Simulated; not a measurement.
# RaF2 (CdI2 type): from the first guess to the electronic structure, part 3 of 4

What volume does RaF2 (CdI2 type) take, and is it a metal or an insulator at this level? The pressure is brought towards zero step by step, and the electronic structure follows. The start comes from a prototype table, not from a measured structure.

DFT PBEsol, scalar-relativistic, plane waves, PAW.

**6. Next volume: 35.882 Å³/atom, shape and atoms relaxed**

Input file input.yaml:

```yaml
crystal:
  lattice:
    - [4.2958505611, 0.0, 0.0]
    - [-2.1479252806, 3.7203157168, 0.0]
    - [0.0, 0.0, 6.7355048955]
  atoms:
    - { symbol: Ra, position: [0.0, 0.0, 0.0] }
    - { symbol: F, position: [0.3333333333, 0.6666666667, 0.1437606822] }
    - { symbol: F, position: [0.6666666667, 0.3333333333, 0.8562393178] }
basis:
  ecutwfc: 600
  ecutrho_ratio: 5
kpoints:
  mp_grid: { grid: [6, 6, 4] }
hamiltonian:
  xc: pbesol
scf:
  occupations: { method: gaussian, width: 0.05 }
output:
  forces: true
  stress: true
  eigenvalues: true
relax:
  f_tol: 0.01
  max_steps: 40
  cell: { stress_tol: 0.1, fix: [volume] }
```

Command:

```bash
$ dft run input.yaml --threads 4 --pin off --max-ram 4096MiB --backend cpu --events-out ev --progress --plain --runs-dir out
```

Output:

```text
Warning: RAYON_NUM_THREADS=4 ignored (pool sized by the plan → 4); use --threads N
Engine: dft, aarch64-unknown-linux-gnu
Pseudopotentials: kind: paw
Pseudopotential: Ra, paw, valence charge 20, recommended cutoff 540 eV (normal), Ra.paw
Pseudopotential: F, paw, valence charge 7, recommended cutoff 420 eV (normal), F.paw
Functional definition: PBEsol
  exchange = pbesol_x
  correlation = pbesol_c
Crystal: 3 atoms, lattice volume = 107.646 Å³
Basis set: ecut = 600 eV, 3573 PW (Γ), exchange–correlation on 80×80×128 points (8 copies of the dense FFT grid, shifted against one another)
Bands: 21, of which v1, the nominal top of the filled ones, is band 17 counted from 1 (16 counted from 0)
Symmetry: 12 space group operations
Space group: P-3m1 (ITA 164), of the structure as read, at distance tolerance 4.8e-5 Å
k-points: 24 of 144
Non-local potential: Ra, projectors of the file, l = 0: 3, l = 1: 3, l = 2: 3, l = 3: 3
Non-local potential: F, projectors of the file, l = 0: 2, l = 1: 2, l = 2: 1
PAW form: soft (Blöchl's): semilocal exchange-correlation on the pseudo side does not see the compensation charge
PAW frozen core: Ra, regenerated for the run's functional, and the local potential with it (the file was generated under x = pbe(κ = 0.804, μ = 0.2195149727645171), c = pbe(β = 0.06672455060314922))
PAW frozen core: F, regenerated for the run's functional, and the local potential with it (the file was generated under x = pbe(κ = 0.804, μ = 0.2195149727645171), c = pbe(β = 0.06672455060314922))
PAW one-centre angular grid: Ra, 590 points (default); XC on 64 Gauss nodes
PAW one-centre angular grid: F, 110 points (default); XC on 64 Gauss nodes
Initial density: superposition of atomic densities (chi_scale 0.1, normalization cell, long waves kept (reshape's long-wave potential 0.07 eV rms))
Initial wavefunctions: pseudopotential atomic-orbital guess
Functional: x = pbesol(κ = 0.804, μ = 0.12345679012345678), c = pbesol(β = 0.046)
SCF iter   1: F=—  HF=-16800.284889 eV  |F-HF|=—  |Δ(HF+E_count)|=         —  Δρ=1.82e-1  dr2=3.53e1  ethr=3.10e-3  ⟨swp⟩=12.0  Hψ=3907  notcnv=0
preconditioner: auto → Resta (q_TF=auto, 2.251 Å⁻¹)  ε∞=2.8  [insulator: Δε(μ)=2.617 eV  Ē_g=12.354 eV  σ=0.050 eV  W_gap=1.00  n_scr=22 (ndim 8)  ℏωp=16.8 eV  f_vac=0.357  D(μ)=0.00/eV (n_scr^D=0)  ε∞_Penn≈2.8]
SCF iter   2: F=—  HF=-16793.624132 eV  |F-HF|=—  |Δ(HF+E_count)|=    6.66e0  Δρ=9.96e-2  dr2=6.89e0  ethr=3.10e-3  ⟨swp⟩=5.2  Hψ=1674  notcnv=0
SCF iter   3: F=—  HF=-16791.776292 eV  |F-HF|=—  |Δ(HF+E_count)|=    1.85e0  Δρ=2.13e-2  dr2=9.58e-1  ethr=3.10e-3  ⟨swp⟩=3.9  Hψ=1100  notcnv=0
SCF iter   4: F=—  HF=-16791.455629 eV  |F-HF|=—  |Δ(HF+E_count)|=   3.21e-1  Δρ=1.24e-2  dr2=1.81e-1  ethr=2.82e-3  ⟨swp⟩=4.4  Hψ=1196  notcnv=0
SCF iter   5: F=—  HF=-16791.425899 eV  |F-HF|=—  |Δ(HF+E_count)|=   2.97e-2  Δρ=1.73e-3  dr2=6.09e-3  ethr=5.33e-4  ⟨swp⟩=4.6  Hψ=1072  notcnv=0
SCF iter   6: F=—  HF=-16791.433784 eV  |F-HF|=—  |Δ(HF+E_count)|=   7.89e-3  Δρ=5.84e-4  dr2=5.48e-4  ethr=1.79e-5  ⟨swp⟩=3.7  Hψ=1110  notcnv=0
SCF iter   7: F=—  HF=-16791.434440 eV  |F-HF|=—  |Δ(HF+E_count)|=   6.56e-4  Δρ=2.68e-4  dr2=9.32e-5  ethr=1.61e-6  ⟨swp⟩=2.1  Hψ=860  notcnv=0
SCF iter   8: F=—  HF=-16791.434453 eV  |F-HF|=—  |Δ(HF+E_count)|=   1.28e-5  Δρ=1.83e-5  dr2=4.51e-7  ethr=2.74e-7  ⟨swp⟩=2.1  Hψ=740  notcnv=0
SCF iter   9: F=-16791.434454 eV  HF=-16791.434454 eV  |F-HF|=4.28e-8  |Δ(HF+E_count)|=   8.58e-7  Δρ=5.60e-6  dr2=3.76e-8  ethr=2.94e-10  ⟨swp⟩=10.7  Hψ=3657  notcnv=0
SCF 1 converged in 9 iterations: F = -16791.434454 eV  dr2 = 3.76e-8
relax step   1: F+E_penalty+E_count = -16791.43445364 eV  Δ(F+E_penalty+E_count) = +0.000e0 eV  max|allowed force component| = 1.616e-2 eV/Å  Δτ_max = 0.0000 Å  P = -0.094 GPa  Ω = 107.646 Å³  fix = [volume]  reactions: volume -0.094 GPa  (9 SCF iters, dr2 threshold 1.00e-7 eV, accepted)
Initial density: handed on by an earlier stage of this run
Initial wavefunctions: those handed on with the density
iter 1 solved again at ethr=1.17e-5 eV; its pass at ethr=3.10e-3 eV (dr2=3.98e-3 eV) is discarded
SCF iter   1: F=—  HF=-16791.435695 eV  |F-HF|=—  |Δ(HF+E_count)|=         —  Δρ=2.92e-3  dr2=4.29e-3  ethr=1.17e-5  ⟨swp⟩=1.2  Hψ=2815  notcnv=0
preconditioner: auto → Resta (q_TF=auto, 2.251 Å⁻¹)  ε∞=2.4  [insulator: Δε(μ)=5.300 eV  Ē_g=14.142 eV  σ=0.050 eV  W_gap=1.00  n_scr=22 (ndim 8)  ℏωp=16.8 eV  f_vac=0.468  D(μ)=0.00/eV (n_scr^D=0)  ε∞_Penn≈2.4  vacuum switching on, ρ_ref=1.5e-2 e/Å³]
SCF iter   2: F=—  HF=-16791.434009 eV  |F-HF|=—  |Δ(HF+E_count)|=   1.69e-3  Δρ=1.19e-3  dr2=6.75e-4  ethr=1.17e-5  ⟨swp⟩=2.0  Hψ=688  notcnv=0
SCF iter   3: F=—  HF=-16791.433760 eV  |F-HF|=—  |Δ(HF+E_count)|=   2.49e-4  Δρ=1.83e-4  dr2=5.92e-6  ethr=1.99e-6  ⟨swp⟩=2.0  Hψ=772  notcnv=0
SCF iter   4: F=—  HF=-16791.433762 eV  |F-HF|=—  |Δ(HF+E_count)|=   2.02e-6  Δρ=1.66e-5  dr2=1.78e-7  ethr=1.74e-8  ⟨swp⟩=2.1  Hψ=757  notcnv=0
SCF iter   5: F=—  HF=-16791.433762 eV  |F-HF|=—  |Δ(HF+E_count)|=   4.43e-8  Δρ=1.23e-5  dr2=1.02e-7  ethr=4.80e-11  ⟨swp⟩=8.2  Hψ=2828  notcnv=0
SCF iter   6: F=-16791.433762 eV  HF=-16791.433762 eV  |F-HF|=5.02e-10  |Δ(HF+E_count)|=   2.51e-8  Δρ=2.70e-6  dr2=4.83e-9  ethr=4.80e-11  ⟨swp⟩=4.0  Hψ=2143  notcnv=0
SCF 2 converged in 6 iterations: F = -16791.433762 eV  dr2 = 4.83e-9
relax step   2: F+E_penalty+E_count = -16791.43376182 eV  Δ(F+E_penalty+E_count) = +6.918e-4 eV  max|allowed force component| = 4.815e-2 eV/Å  Δτ_max = 0.0216 Å  P = +0.176 GPa  Ω = 107.646 Å³  energy of the carried Pulay correction = +6.005e-17 eV  fix = [volume]  (6 SCF iters, dr2 threshold 1.63e-8 eV, rejected (line search))
iter 1 solved again at ethr=6.69e-6 eV; its pass at ethr=3.10e-3 eV (dr2=2.27e-3 eV) is discarded
SCF iter   1: F=—  HF=-16791.435681 eV  |F-HF|=—  |Δ(HF+E_count)|=         —  Δρ=2.22e-3  dr2=2.48e-3  ethr=6.69e-6  ⟨swp⟩=1.2  Hψ=2751  notcnv=0
preconditioner: auto → Resta (q_TF=auto, 2.251 Å⁻¹)  ε∞=2.4  [insulator: Δε(μ)=5.343 eV  Ē_g=14.142 eV  σ=0.050 eV  W_gap=1.00  n_scr=22 (ndim 8)  ℏωp=16.8 eV  f_vac=0.467  D(μ)=0.00/eV (n_scr^D=0)  ε∞_Penn≈2.4  vacuum switching on, ρ_ref=1.5e-2 e/Å³]
SCF iter   2: F=—  HF=-16791.434700 eV  |F-HF|=—  |Δ(HF+E_count)|=   9.80e-4  Δρ=8.99e-4  dr2=3.91e-4  ethr=6.69e-6  ⟨swp⟩=2.0  Hψ=648  notcnv=0
SCF iter   3: F=—  HF=-16791.434562 eV  |F-HF|=—  |Δ(HF+E_count)|=   1.39e-4  Δρ=2.07e-4  dr2=1.70e-5  ethr=1.15e-6  ⟨swp⟩=2.0  Hψ=768  notcnv=0
SCF iter   4: F=—  HF=-16791.434548 eV  |F-HF|=—  |Δ(HF+E_count)|=   1.35e-5  Δρ=8.84e-5  dr2=2.34e-6  ethr=5.01e-8  ⟨swp⟩=2.0  Hψ=768  notcnv=0
SCF iter   5: F=—  HF=-16791.434555 eV  |F-HF|=—  |Δ(HF+E_count)|=   6.53e-6  Δρ=2.65e-5  dr2=2.24e-7  ethr=6.89e-9  ⟨swp⟩=2.0  Hψ=628  notcnv=0
SCF iter   6: F=—  HF=-16791.434555 eV  |F-HF|=—  |Δ(HF+E_count)|=   6.43e-8  Δρ=4.24e-6  dr2=6.49e-9  ethr=6.58e-10  ⟨swp⟩=2.0  Hψ=648  notcnv=0
SCF iter   7: F=-16791.434555 eV  HF=-16791.434555 eV  |F-HF|=1.09e-11  |Δ(HF+E_count)|=   2.68e-9  Δρ=4.08e-7  dr2=7.34e-11  ethr=1.00e-12  ⟨swp⟩=4.9  Hψ=2484  notcnv=0
SCF 3 converged in 7 iterations: F = -16791.434555 eV  dr2 = 7.34e-11
relax step   3: F+E_penalty+E_count = -16791.43455466 eV  Δ(F+E_penalty+E_count) = -1.010e-4 eV  max|allowed force component| = 2.281e-4 eV/Å  Δτ_max = 0.0053 Å  P = -0.016 GPa  Ω = 107.646 Å³  energy of the carried Pulay correction = +3.963e-17 eV  fix = [volume]  reactions: volume -0.016 GPa  (7 SCF iters, accepted)
Initial wavefunctions: pseudopotential atomic-orbital guess (no wavefunctions were taken with the density)
iter 1 solved again at ethr=6.65e-7 eV; its pass at ethr=3.10e-3 eV (dr2=2.26e-4 eV) is discarded
SCF iter   1: F=—  HF=-16791.434561 eV  |F-HF|=—  |Δ(HF+E_count)|=         —  Δρ=4.49e-6  dr2=7.68e-9  ethr=6.65e-7  ⟨swp⟩=3.1  Hψ=4401  notcnv=0
eigensolver tolerance schedule: the retry pair's looser diagonalisation over-reported the residual by 29439.86 of it (diagonalisation noise at an unbounded share of the residual, at the tolerance the schedule requests for it); recorded, not acted on — ethr = c·dr2/N_el stays at c = 1.0e-1
preconditioner: auto → Resta (q_TF=auto, 2.251 Å⁻¹)  ε∞=2.4  [insulator: Δε(μ)=5.341 eV  Ē_g=14.142 eV  σ=0.050 eV  W_gap=1.00  n_scr=22 (ndim 8)  ℏωp=16.8 eV  f_vac=0.467  D(μ)=0.00/eV (n_scr^D=0)  ε∞_Penn≈2.4  vacuum switching on, ρ_ref=1.5e-2 e/Å³]
SCF iter   2: F=—  HF=-16791.434555 eV  |F-HF|=—  |Δ(HF+E_count)|=   6.18e-6  Δρ=4.18e-6  dr2=1.10e-8  ethr=2.26e-11  ⟨swp⟩=4.0  Hψ=1590  notcnv=0
SCF iter   3: F=—  HF=-16791.434555 eV  |F-HF|=—  |Δ(HF+E_count)|=   1.36e-8  Δρ=1.97e-6  dr2=1.92e-9  ethr=2.26e-11  ⟨swp⟩=2.0  Hψ=687  notcnv=0
SCF iter   4: F=—  HF=-16791.434555 eV  |F-HF|=—  |Δ(HF+E_count)|=   5.42e-9  Δρ=6.76e-7  dr2=2.91e-10  ethr=5.64e-12  ⟨swp⟩=2.0  Hψ=729  notcnv=0
SCF iter   5: F=-16791.434555 eV  HF=-16791.434555 eV  |F-HF|=1.46e-11  |Δ(HF+E_count)|=   2.02e-8  Δρ=1.52e-7  dr2=2.12e-11  ethr=1.00e-12  ⟨swp⟩=7.2  Hψ=2550  notcnv=0
SCF 4 converged in 5 iterations: F = -16791.434555 eV  dr2 = 2.12e-11
relax step   4: F+E_penalty+E_count = -16791.43455484 eV  Δ(F+E_penalty+E_count) = -1.749e-7 eV  max|allowed force component| = 2.314e-4 eV/Å  Δτ_max = 0.0000 Å  P = -0.016 GPa  Ω = 107.646 Å³  fix = [volume]  reactions: volume -0.016 GPa  stress off target by 1.41e-2 GPa on what of the cell is left free  SCF on the basis re-selected at this cell (its energy is not comparable with the rows above)  (5 SCF iters)
basis re-selected at this cell: Δ(F+E_penalty+E_count) = -1.749e-7 eV, ΔP = +0.000 GPa vs the last step (what re-selecting the basis moved, of the pressure what is left beyond the Pulay correction that the steps carried, after the strain that the cell walked since its last selection, with what the two solves' SCF thresholds leave and, on support functions, any second-order correction that the steps lacked; it is no measure of the basis error at this ecutwfc). This SCF's stress stands 1.41e-2 GPa from its target on what of the cell is left free (relax.cell.stress_tol is 1.00e-1 GPa) and its largest allowed force component is 2.31e-4 eV/Å (relax.f_tol is 1.00e-2 eV/Å): within both
SCF converged after 5 iterations
Free energy (F): -16791.434555 eV
Harris-Foulkes:  -16791.434555 eV  (|F-HF|=1.46e-11)
Internal energy: -16791.434555 eV  (E = F + TS)
E sigma→0 (E₀):  -16791.434555 eV
Fermi energy:    2.718694 eV
--- Per-component energies (eV) ---
  E_band       = -763.892497
  E_kinetic    = 739.183259
  E_local      = -6395.636026  (includes V_loc(G=0)·N_el)
  E_nonlocal   = 636.256937
  E_hartree    = 2605.252063
  E_xc         = -752.870698
  E_vxc        = -400.572314  (∫ρ·V_xc dr)
  E_paw        = -11647.038806  (= ΣΔE_a)
  E_vpaw       = -553.628787  (= ΣTr[D̂ρ^β])
  E_aug_tail   = 0.000365  (compensation charges beyond the density's cutoff)
  E_ewald      = -1976.884747
  E_core_change = 0.303100  (= ΣΔE_core)
  E_smearing   = -0.000000  (= −TS)
  E_closure    = -0.000000  (closes the sum)
  Σ components = -16791.434555   (vs F -16791.434555, Δ=0.00e0)
--- Forces (eV/Å), atoms counted from 1 ---
  atom   1  Ra     0.00000000     0.00000000     0.00000000
  atom   2  F     -0.00000000    -0.00000000     0.00023135
  atom   3  F      0.00000000     0.00000000    -0.00023135
  max |Σ_I F_I| component: 1.39e-17 eV/Å
--- Stress (GPa, compression-positive) ---
       -0.022607       0.000000       0.000000
        0.000000      -0.022607      -0.000000
        0.000000      -0.000000      -0.001488
  P = ⅓ Tr σ = -0.0156 GPa (-0.156 kbar)
--- Band table (eV; the first three rows and the last of 24) ---
  k-point 0: bands = ["-58.9454", "-58.9265", "-58.9265", "-58.8762", "-58.8762", "-25.1632", "-18.9689", "-18.9039", "-6.8519", "-6.7028", "-6.7028", "-1.4216", "-1.4216", "-0.9736", "-0.4520", "-0.1131", "-0.1131", "5.3887", "9.0366", "9.5232", "9.5232"]
  k-point 1: bands = ["-58.9454", "-58.9265", "-58.9265", "-58.8762", "-58.8762", "-25.1632", "-18.9690", "-18.9038", "-6.8541", "-6.7027", "-6.7027", "-1.4212", "-1.4212", "-0.9598", "-0.4694", "-0.1138", "-0.1138", "5.7423", "8.2211", "9.4783", "9.5029"]
  k-point 2: bands = ["-58.9454", "-58.9265", "-58.9265", "-58.8762", "-58.8762", "-25.1632", "-18.9691", "-18.9037", "-6.8563", "-6.7026", "-6.7026", "-1.4209", "-1.4209", "-0.9452", "-0.4876", "-0.1145", "-0.1145", "6.6588", "6.8576", "9.4645", "9.4830"]
  k-point 23: bands = ["-58.9453", "-58.9265", "-58.9265", "-58.8761", "-58.8761", "-25.0281", "-19.0713", "-19.0713", "-7.0841", "-7.0329", "-7.0329", "-1.1115", "-0.4950", "-0.4950", "-0.2493", "-0.2425", "-0.2425", "8.1459", "8.1459", "8.5822", "9.7428"]
--- Relaxed structure (3 steps of the walk, 2 accepted, 1 SCFs on fresh bases) ---
  F+E_penalty+E_count = -16791.43455484 eV   max|allowed force component| = 2.314e-4 eV/Å   (the final SCF, on the basis selected at the relaxed cell)
  cell:  # Å, volume = 107.6463 Å³
    - [4.294582978955802, 2.8858889507465793e-11, -3.146843867719021e-31]
    - [-2.147291489502894, 3.719217958421546, 6.297668270910198e-31]
    - [-4.933966388053724e-31, 8.553087090713249e-31, 6.739481563726948]
  atoms:
    - { symbol: Ra, position: [5.868503766662615e-35, -4.67349248794265e-36, -8.58497124759362e-20] }
    - { symbol: F, position: [0.33333333333333326, 0.6666666666666666, 0.14298065254879258] }
    - { symbol: F, position: [0.6666666666666665, 0.3333333333333333, 0.8570193474512076] }
```

Wall time 13 s (4 threads of Arm Neoverse N1, shared host); peak memory 0.71 GiB.

Relaxation path:

```tsv
step	energy from step 1 (meV/atom)	largest force component (eV/Å)	pressure (GPa)	volume (Å³/atom)
1	0.0	0.016	-0.09	35.882
2	0.2	0.048	0.18	35.882
3	0.0	0.000	-0.02	35.882
4	0.0	0.000	-0.02	35.882
```

Step 1 is the start. Step 2 was tried and not accepted. Step 4 repeats the geometry before it on a plane-wave basis chosen anew for the final cell, which leaves the energy as it was.

Read off: volume 35.882 Å³/atom, pressure -0.02 GPa, mesh gap 5.34 eV.

**7. The volume search in one table**

```tsv
step	level	mesh	relaxed	volume (Å³/atom)	pressure (GPa)
2	PBEsol	6×6×4	nothing	35.597	-6.26
3	PBEsol	6×6×4	shape, atoms	35.597	0.23
4	PBEsol	6×6×4	shape, atoms	35.739	0.03
5	PBEsol	6×6×4	shape, atoms	35.739	0.03
6	PBEsol	6×6×4	shape, atoms	35.882	-0.02
```

How the cell compares, before and after:

| cell as typed | before | after | change |
| --- | --- | --- | --- |
| a (Å) | 4.244 | 4.295 | +1.2 % |
| b (Å) | 4.244 | 4.295 | +1.2 % |
| c (Å) | 6.846 | 6.739 | -1.6 % |
| volume (Å³/atom) | 35.597 | 35.882 | +0.8 % |
| shortest distance (Å) | 2.997 | 2.660 | -11.2 % |
| space group | P-3m1 | P-3m1 | same |

[end of part 3 of 4]
